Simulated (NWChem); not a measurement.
System: C8H6; SMILES c1(ccccc1)C#C

All runs: NWChem. Coordinates come from a PBE0/def2-SVP optimisation.

For level B3LYP/def2-SVP:

```
Item              Result
----------------  ------
orbital gap (eV)    5.48
```

Task: What are these values for level B3LYP/3-21G?

Result: The orbital gap (eV) comes out as 5.68.
